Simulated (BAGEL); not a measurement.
**C2H6Cu (CuMe2): UHF/def2-SVP (density fitting with qzvpp-jkfit)**

What is the vertical ionisation energy of C2H6Cu (CuMe2) at UHF/def2-SVP (density fitting with qzvpp-jkfit)? 

The calculation is run with BAGEL 1.2.2.

18 further runs of the same task are left out: 12 that didn't finish, 6 set aside as unsound or not needed.

## (1) The molecule

C2H6Cu: 9 atoms, total charge 0, spin state doublet. As SMILES, `[CH3][Cu][CH3]`. The shape comes from GFN2-xTB, which is rough for such elements, and wasn't checked as a minimum.

Bond lengths: Cu1–C2 2.046 Å, Cu1–C6 2.046 Å, C2–H3 1.097 Å, C2–H4 1.097 Å, C2–H5 1.097 Å, C6–H7 1.097 Å, C6–H8 1.097 Å, C6–H9 1.097 Å. Some angles: C2–Cu1–C6 180.0°, Cu1–C2–H3 112.2°, Cu1–C2–H4 112.2°, Cu1–C2–H5 112.1°, Cu1–C6–H7 112.2°, Cu1–C6–H8 112.2°, Cu1–C6–H9 112.2°, H3–C2–H4 106.7°, H3–C2–H5 106.7°, H4–C2–H5 106.6°.

## (2) The energy at UHF/def2-SVP (density fitting with qzvpp-jkfit)

Contents of input.json:

```json
{ "bagel": [

{
  "title": "molecule",
  "basis": "svp",
  "df_basis": "qzvpp-jkfit",
  "angstrom": true,
  "geometry": [
    { "atom": "Cu", "xyz": [      -0.000380,      -0.000180,       0.000110 ] },
    { "atom": "C", "xyz": [      -0.003480,      -0.014270,       2.046010 ] },
    { "atom": "H", "xyz": [      -0.437410,       0.901540,       2.465530 ] },
    { "atom": "H", "xyz": [       1.007770,      -0.102610,       2.461190 ] },
    { "atom": "H", "xyz": [      -0.583110,      -0.852130,       2.451970 ] },
    { "atom": "C", "xyz": [       0.003420,       0.014320,      -2.045940 ] },
    { "atom": "H", "xyz": [      -1.011570,       0.019380,      -2.461450 ] },
    { "atom": "H", "xyz": [       0.511810,      -0.862460,      -2.465150 ] },
    { "atom": "H", "xyz": [       0.512940,       0.896430,      -2.452260 ] }
  ]
},

{
  "title": "uhf",
  "nopen": 1
},

{
  "title": "print",
  "file": "orbitals.molden",
  "orbitals": true
}

]}
```

On the command line:

```sh
BAGEL_NUM_THREADS=1 BAGEL input.json > input.out
```

What it wrote:

```text
* using 1 threads per process

  ===============================================================
  ===============================================================

  *** Geometry ***

  { "atom" : "Cu", "xyz" : [     -0.000718,     -0.000340,      0.000208 ] },
  { "atom" : "C", "xyz" : [     -0.006576,     -0.026966,      3.866399 ] },
  { "atom" : "H", "xyz" : [     -0.826585,      1.703664,      4.659176 ] },
  { "atom" : "H", "xyz" : [      1.904409,     -0.193905,      4.650975 ] },
  { "atom" : "H", "xyz" : [     -1.101918,     -1.610292,      4.633552 ] },
  { "atom" : "C", "xyz" : [      0.006463,      0.027061,     -3.866266 ] },
  { "atom" : "H", "xyz" : [     -1.911590,      0.036623,     -4.651466 ] },
  { "atom" : "H", "xyz" : [      0.967181,     -1.629813,     -4.658458 ] },
  { "atom" : "H", "xyz" : [      0.969316,      1.694007,     -4.634100 ] },

  Number of auxiliary basis functions:      522

  Since a DF basis is specified, we compute 2- and 3-index integrals:
    o Being stored without compression. Storage requirement is 0.033 GB

  Number of basis functions:       89
  Number of electrons      :       47

    * METHOD: MOLECULE                             0.26

  *** Open-shell HF ***

  === Nuclear Repulsion ===
   153.4907035958

      * DIIS with orbital gradients will be used.

  === UHF iteration (svp) ===
      0      -1717.23784549          0.05212299           0.17
      1      -1715.24043825          0.12918126           0.16
      2      -1715.91059951          0.08762070           0.17
      3      -1717.68984868          0.02748363           0.17
      4      -1717.80825157          0.00846723           0.17
      5      -1717.82285271          0.00232319           0.17
      6      -1717.82456994          0.00028161           0.17
      7      -1717.82477446          0.00021493           0.16
      8      -1717.82487604          0.00019252           0.17
      9      -1717.82496566          0.00019076           0.18
     10      -1717.82513432          0.00018850           0.17
     11      -1717.82566745          0.00018320           0.17
     12      -1717.82587258          0.00017668           0.16
     13      -1717.82669652          0.00200524           0.16
     14      -1717.82693175          0.00175942           0.16
     15      -1717.82642973          0.00200207           0.16
     16      -1717.82765493          0.00036114           0.16
     17      -1717.82762307          0.00121875           0.16
     18      -1717.82767974          0.00014100           0.17
     19      -1717.82787789          0.00007681           0.17
     20      -1717.82824427          0.00021012           0.17
     21      -1717.82837244          0.00009053           0.17
     22      -1717.82839773          0.00004383           0.17
     23      -1717.82841536          0.00000641           0.17
     24      -1717.82842037          0.00000462           0.17
     25      -1717.82842369          0.00000300           0.17
     26      -1717.82842496          0.00000285           0.17
     27      -1717.82842511          0.00000287           0.17
     28      -1717.82842479          0.00000278           0.17
     29      -1717.82842423          0.00000232           0.17
     30      -1717.82842424          0.00000145           0.17
     31      -1717.82842464          0.00000084           0.17
     32      -1717.82842480          0.00000055           0.17
     33      -1717.82842479          0.00000043           0.18
     34      -1717.82842479          0.00000042           0.18
     35      -1717.82842480          0.00000040           0.17
     36      -1717.82842480          0.00000039           0.17
     37      -1717.82842480          0.00000038           0.18
     38      -1717.82842480          0.00000036           0.19
     39      -1717.82842480          0.00000035           0.18
     40      -1717.82842481          0.00000034           0.19
     41      -1717.82842481          0.00000034           0.19
     42      -1717.82842481          0.00000034           0.18
     43      -1717.82842481          0.00000034           0.18
     44      -1717.82842481          0.00000034           0.17
     45      -1717.82842481          0.00000034           0.18
     46      -1717.82842481          0.00000034           0.18
     47      -1717.82842481          0.00000034           0.18
     48      -1717.82842481          0.00000033           0.18
     49      -1717.82842481          0.00000033           0.17
     50      -1717.82842481          0.00000032           0.18
     51      -1717.82842480          0.00000030           0.18
     52      -1717.82842480          0.00000027           0.18
     53      -1717.82842480          0.00000021           0.18
     54      -1717.82842481          0.00000012           0.18
     55      -1717.82842481          0.00000009           0.18
     56      -1717.82842481          0.00000008           0.18
     57      -1717.82842481          0.00000008           0.18
     58      -1717.82842481          0.00000008           0.18
     59      -1717.82842481          0.00000008           0.18
     60      -1717.82842481          0.00000008           0.18
     61      -1717.82842481          0.00000008           0.18
     62      -1717.82842481          0.00000008           0.18
     63      -1717.82842481          0.00000008           0.18
     64      -1717.82842481          0.00000007           0.18
     65      -1717.82842481          0.00000007           0.18
     66      -1717.82842481          0.00000005           0.18
     67      -1717.82842481          0.00000004           0.18
     68      -1717.82842481          0.00000004           0.18
     69      -1717.82842481          0.00000003           0.17
     70      -1717.82842481          0.00000002           0.17
     71      -1717.82842481          0.00000002           0.17
     72      -1717.82842481          0.00000001           0.18
     73      -1717.82842481          0.00000001           0.17
     74      -1717.82842481          0.00000001           0.18
     75      -1717.82842481          0.00000001           0.18
     76      -1717.82842481          0.00000001           0.17
     77      -1717.82842481          0.00000001           0.18
     78      -1717.82842481          0.00000001           0.17
     79      -1717.82842481          0.00000001           0.17
     80      -1717.82842481          0.00000001           0.17
     81      -1717.82842481          0.00000001           0.17
     82      -1717.82842481          0.00000001           0.17
     83      -1717.82842481          0.00000001           0.16
     84      -1717.82842481          0.00000001           0.16
     85      -1717.82842481          0.00000001           0.16
     86      -1717.82842481          0.00000001           0.16
     87      -1717.82842481          0.00000001           0.16
     88      -1717.82842481          0.00000001           0.16
    * SCF iteration converged.

    * S^2 (UHF) is 0.7516

    * Permanent dipole moment:
           (    0.001894,     0.000140,    -0.000138) a.u.

    * METHOD: UHF                                 15.61

    * METHOD: PRINT                                0.01

  ===============================================================
```

It took 16 s on 1 thread of Arm Neoverse V2, shared host; peak memory 0.13 GiB.

## (3) The singlet cation

Contents of calc.json:

```json
{ "bagel" : [

{
  "title" : "molecule",
  "basis" : "svp",
  "df_basis" : "qzvpp-jkfit",
  "angstrom" : true,
  "geometry" : [
    { "atom" : "Cu", "xyz" : [   -0.000380,   -0.000180,    0.000110 ] },
    { "atom" : "C", "xyz" : [   -0.003480,   -0.014270,    2.046010 ] },
    { "atom" : "H", "xyz" : [   -0.437410,    0.901540,    2.465530 ] },
    { "atom" : "H", "xyz" : [    1.007770,   -0.102610,    2.461190 ] },
    { "atom" : "H", "xyz" : [   -0.583110,   -0.852130,    2.451970 ] },
    { "atom" : "C", "xyz" : [    0.003420,    0.014320,   -2.045940 ] },
    { "atom" : "H", "xyz" : [   -1.011570,    0.019380,   -2.461450 ] },
    { "atom" : "H", "xyz" : [    0.511810,   -0.862460,   -2.465150 ] },
    { "atom" : "H", "xyz" : [    0.512940,    0.896430,   -2.452260 ] }
  ]
},
{ "title" : "hf", "charge" : 1 },
{ "title" : "print", "file" : "orbitals.molden", "orbitals" : true }

]}
```

On the command line:

```sh
BAGEL_NUM_THREADS=1 BAGEL calc.json > calc.out
```

What it wrote:

```text
* using 1 threads per process

  ===============================================================
  ===============================================================

  *** Geometry ***

  { "atom" : "Cu", "xyz" : [     -0.000718,     -0.000340,      0.000208 ] },
  { "atom" : "C", "xyz" : [     -0.006576,     -0.026966,      3.866399 ] },
  { "atom" : "H", "xyz" : [     -0.826585,      1.703664,      4.659176 ] },
  { "atom" : "H", "xyz" : [      1.904409,     -0.193905,      4.650975 ] },
  { "atom" : "H", "xyz" : [     -1.101918,     -1.610292,      4.633552 ] },
  { "atom" : "C", "xyz" : [      0.006463,      0.027061,     -3.866266 ] },
  { "atom" : "H", "xyz" : [     -1.911590,      0.036623,     -4.651466 ] },
  { "atom" : "H", "xyz" : [      0.967181,     -1.629813,     -4.658458 ] },
  { "atom" : "H", "xyz" : [      0.969316,      1.694007,     -4.634100 ] },

  Number of auxiliary basis functions:      522

  Since a DF basis is specified, we compute 2- and 3-index integrals:
    o Being stored without compression. Storage requirement is 0.033 GB

  Number of basis functions:       89
  Number of electrons      :       47

    * METHOD: MOLECULE                             0.24

  *** RHF ***

  === Nuclear Repulsion ===
   153.4907035958

      * DIIS with orbital gradients will be used.

  === RHF iteration (svp) ===
      0      -1716.93594356          0.02471230           0.08
      1      -1714.44216312          0.07063904           0.08
      2      -1717.37116737          0.00594104           0.09
      3      -1717.38838574          0.00215318           0.08
      4      -1717.39119680          0.00051199           0.08
      5      -1717.39138131          0.00016791           0.08
      6      -1717.39140414          0.00006426           0.08
      7      -1717.39140884          0.00000684           0.08
      8      -1717.39140892          0.00000536           0.08
      9      -1717.39140894          0.00000212           0.08
     10      -1717.39140895          0.00000069           0.08
     11      -1717.39140895          0.00000050           0.08
     12      -1717.39140895          0.00000045           0.08
     13      -1717.39140895          0.00000039           0.08
     14      -1717.39140895          0.00000027           0.08
     15      -1717.39140896          0.00000023           0.08
     16      -1717.39140896          0.00000023           0.08
     17      -1717.39140896          0.00000016           0.08
     18      -1717.39140896          0.00000011           0.08
     19      -1717.39140896          0.00000003           0.08
     20      -1717.39140896          0.00000001           0.08
     21      -1717.39140896          0.00000001           0.08
    * SCF iteration converged.

    * Permanent dipole moment:
           (    0.000336,     0.000265,    -0.003652) a.u.

    * METHOD: HF                                   1.96

    * METHOD: PRINT                                0.01

  ===============================================================
```

Wall time 2.4 s (1 thread of Arm Neoverse V2, shared host); peak memory 0.13 GiB.

## (4) Summary of results

At UHF/def2-SVP (density fitting with qzvpp-jkfit):

```
                                          quantity           value
                      doublet C2H6Cu: total energy  -1717.82842 Eh
                     doublet C2H6Cu: dipole moment          0.00 D
                              doublet C2H6Cu: ⟨S²⟩           0.752
                      singlet cation: total energy  -1717.39141 Eh
                       singlet cation: HOMO energy       -14.06 eV
                       singlet cation: LUMO energy        -8.89 eV
                     singlet cation: HOMO–LUMO gap         5.17 eV
vertical ionisation energy (to the singlet cation)       11.892 eV
```

**Reading.** Removing an electron at fixed nuclei costs 11.89 eV (274 kcal/mol). Only the singlet of the ionised species was computed; a triplet could lie lower.
